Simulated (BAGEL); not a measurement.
# B3LYP/cc-pVDZ (density fitting with qzvpp-jkfit) run of CHFGaN (SMILES N#[C][GaH][F])

Aim: the energy change on altering one bond length of CHFGaN at B3LYP/cc-pVDZ (density fitting with qzvpp-jkfit), from 2 runs. 

Program for the calculation: BAGEL 1.2.2.

4 further runs of the same task are left out: 4 that didn't finish.

## 1. The structure to begin with

The species is CHFGaN (5 atoms), meant as a singlet with charge 0. As SMILES, `N#[C][GaH][F]`. The shape is that of a PBE0-D4/def2-TZVP optimisation.

Bond lengths: N1–C2 1.152 Å, C2–Ga3 1.931 Å, Ga3–F4 1.741 Å, Ga3–H5 1.539 Å. Angles: N1–C2–Ga3 177.5°, C2–Ga3–F4 112.3°, C2–Ga3–H5 127.5°, F4–Ga3–H5 120.2°.

## 2. A single-point energy at B3LYP/cc-pVDZ (density fitting with qzvpp-jkfit)

Input file dft.json:

```json
{ "bagel": [

{
  "title": "molecule",
  "basis": "cc-pvdz.json",
  "df_basis": "qzvpp-jkfit",
  "angstrom": true,
  "geometry": [
    { "atom": "N", "xyz": [    1.214000,   -1.657200,    1.266000 ] },
    { "atom": "C", "xyz": [    0.641000,   -0.864700,    0.656300 ] },
    { "atom": "Ga", "xyz": [   -0.259700,    0.519000,   -0.345500 ] },
    { "atom": "F", "xyz": [   -1.724700,   -0.053500,   -1.092600 ] },
    { "atom": "H", "xyz": [    0.179200,    1.982700,   -0.525600 ] }
  ]
},
{
  "title": "ks",
  "xc_func": "b3lyp"
},
{
  "title": "print",
  "file": "orbitals.molden",
  "orbitals": true
}

]}
```

The basis set cc-pVDZ is read from a file made from the Basis Set Exchange's data (not shown).

On the command line:

```console
$ BAGEL_NUM_THREADS=1 BAGEL dft.json > dft.out
```

The log of the run:

```text
* using 1 threads per process

  ===============================================================
  ===============================================================

  *** Geometry ***

  { "atom" : "N", "xyz" : [      2.294128,     -3.131654,      2.392393 ] },
  { "atom" : "C", "xyz" : [      1.211314,     -1.634046,      1.240227 ] },
  { "atom" : "Ga", "xyz" : [     -0.490762,      0.980768,     -0.652900 ] },
  { "atom" : "F", "xyz" : [     -3.259211,     -0.101100,     -2.064715 ] },
  { "atom" : "H", "xyz" : [      0.338639,      3.746760,     -0.993240 ] },

  Number of auxiliary basis functions:      513

  Since a DF basis is specified, we compute 2- and 3-index integrals:
    o Being stored without compression. Storage requirement is 0.022 GB

  Number of basis functions:       74
  Number of electrons      :       54

    * METHOD: MOLECULE                             0.28

  *** Kohn-Sham DFT ***

    * Removing 7259 points whose weight is below 1.00e-10
    * Grid points: 67271

  === Nuclear Repulsion ===
   224.0305036451

       - DIIS with orbital gradients will be used.

  === KS iteration (b3lyp / cc-pvdz.json) ===
      0      -2083.36107121          0.12185876           0.26
      1      -1906.45618721          0.26500635           0.21
      2      -2018.95611367          0.20107175           0.22
      3      -2097.03628125          0.13546630           0.22
      4      -2107.05275023          0.09344876           0.21
      5      -2117.46881080          0.03913984           0.22
      6      -2107.60473017          0.10426482           0.22
      7      -2108.44318857          0.10893411           0.26
      8      -2115.33189830          0.08174020           0.23
      9      -2116.07606613          0.07515783           0.25
     10      -2117.58897057          0.03812630           0.22
     11      -2116.94371696          0.04967183           0.21
     12      -2118.13784544          0.01041989           0.22
     13      -2118.19568405          0.00283156           0.22
     14      -2118.19861699          0.00079423           0.21
     15      -2118.19884392          0.00023309           0.23
     16      -2118.19886279          0.00002105           0.26
     17      -2118.19886304          0.00000638           0.26
     18      -2118.19886306          0.00000227           0.26
     19      -2118.19886306          0.00000243           0.27
     20      -2118.19886307          0.00000006           0.27
     21      -2118.19886307          0.00000007           0.27
     22      -2118.19886307          0.00000001           0.21
     23      -2118.19886307          0.00000000           0.22
    * SCF iteration converged.

    * Permanent dipole moment:
           (   -0.076655,    -1.168258,     0.316564) a.u.

    * METHOD: KS                                   6.02

    * METHOD: PRINT                                0.01

  ===============================================================
```

It took 6.6 s on 1 thread of Intel Xeon 6975P-C (Granite Rapids), shared host; peak memory 0.29 GiB.

## 3. The distorted shape, same level

Input file dft.json:

```json
{ "bagel": [

{
  "title": "molecule",
  "basis": "cc-pvdz.json",
  "df_basis": "qzvpp-jkfit",
  "angstrom": "true",
  "geometry": [
    { "atom": "N", "xyz": [       1.148155,      -1.876790,       1.293019 ] },
    { "atom": "C", "xyz": [       0.575155,      -1.084290,       0.683319 ] },
    { "atom": "Ga", "xyz": [      -0.325545,       0.299410,      -0.318481 ] },
    { "atom": "F", "xyz": [      -1.790545,      -0.273090,      -1.065581 ] },
    { "atom": "H", "xyz": [       0.179200,       1.982700,      -0.525600 ] }
  ]
},

{
  "title": "ks",
  "xc_func": "b3lyp",
  "charge": 0
},

{
  "title": "print",
  "file": "orbitals.molden",
  "orbitals": "true"
}

]}
```

The basis set cc-pVDZ is read from a file made from the Basis Set Exchange's data (not shown).

On the command line:

```console
$ BAGEL_NUM_THREADS=1 BAGEL dft.json > dft.out
```

The log of the run:

```text
* using 1 threads per process

  ===============================================================
  ===============================================================

  *** Geometry ***

  { "atom" : "N", "xyz" : [      2.169698,     -3.546619,      2.443452 ] },
  { "atom" : "C", "xyz" : [      1.086885,     -2.049011,      1.291286 ] },
  { "atom" : "Ga", "xyz" : [     -0.615191,      0.565803,     -0.601842 ] },
  { "atom" : "F", "xyz" : [     -3.383640,     -0.516065,     -2.013656 ] },
  { "atom" : "H", "xyz" : [      0.338639,      3.746760,     -0.993240 ] },

  Number of auxiliary basis functions:      513

  Since a DF basis is specified, we compute 2- and 3-index integrals:
    o Being stored without compression. Storage requirement is 0.022 GB

  Number of basis functions:       74
  Number of electrons      :       54

    * METHOD: MOLECULE                             0.28

  *** Kohn-Sham DFT ***

    * Removing 7101 points whose weight is below 1.00e-10
    * Grid points: 67429

  === Nuclear Repulsion ===
   222.4302195395

       - DIIS with orbital gradients will be used.

  === KS iteration (b3lyp / cc-pvdz.json) ===
      0      -2083.26099553          0.12193070           0.30
      1      -1906.64457025          0.26205373           0.31
      2      -2017.42471525          0.20559802           0.31
      3      -2096.61945523          0.13483827           0.31
      4      -2106.92462973          0.09113887           0.32
      5      -2117.31807446          0.04201851           0.33
      6      -2107.72752431          0.10677748           0.32
      7      -2107.00135447          0.10462934           0.31
      8      -2109.56425181          0.11364735           0.30
      9      -2116.08634640          0.07371815           0.31
     10      -2116.57110734          0.05492316           0.26
     11      -2113.32235664          0.08981270           0.22
     12      -2118.08914856          0.01330356           0.31
     13      -2118.17772332          0.00466814           0.30
     14      -2118.18583337          0.00228431           0.30
     15      -2118.18787016          0.00116950           0.30
     16      -2118.18833102          0.00020870           0.29
     17      -2118.18835014          0.00004219           0.29
     18      -2118.18835068          0.00001577           0.29
     19      -2118.18835065          0.00001698           0.22
     20      -2118.18835083          0.00000166           0.22
     21      -2118.18835083          0.00000091           0.23
     22      -2118.18835083          0.00000081           0.22
     23      -2118.18835083          0.00000005           0.24
     24      -2118.18835083          0.00000001           0.22
     25      -2118.18835083          0.00000001           0.24
    * SCF iteration converged.

    * Permanent dipole moment:
           (   -0.060659,    -1.062053,     0.293484) a.u.

    * METHOD: KS                                   7.62

    * METHOD: PRINT                                0.01

  ===============================================================
```

Wall time 8.1 s (1 thread of Intel Xeon 6975P-C (Granite Rapids), shared host); peak memory 0.29 GiB.

## 4. Results

At B3LYP/cc-pVDZ (density fitting with qzvpp-jkfit):

| quantity | value |
| --- | --- |
| first shape: total energy | -2118.19886 Eh |
| first shape: dipole moment | 3.08 D |
| first shape: HOMO energy | -9.67 eV |
| first shape: LUMO energy | -2.68 eV |
| first shape: HOMO–LUMO gap | 6.98 eV |
| distorted shape: total energy | -2118.18835 Eh |
| distorted shape: dipole moment | 2.80 D |
| distorted shape: HOMO energy | -9.50 eV |
| distorted shape: LUMO energy | -2.71 eV |
| distorted shape: HOMO–LUMO gap | 6.79 eV |
| energy change with the Ga3–H5 bond stretched from 1.539 to 1.770 Å | 0.286 eV |

What this shows: With the Ga3–H5 bond stretched from 1.539 to 1.770 Å the energy rises by 0.29 eV (6.6 kcal/mol). The first shape isn't relaxed at this level, so the change isn't measured from a minimum.
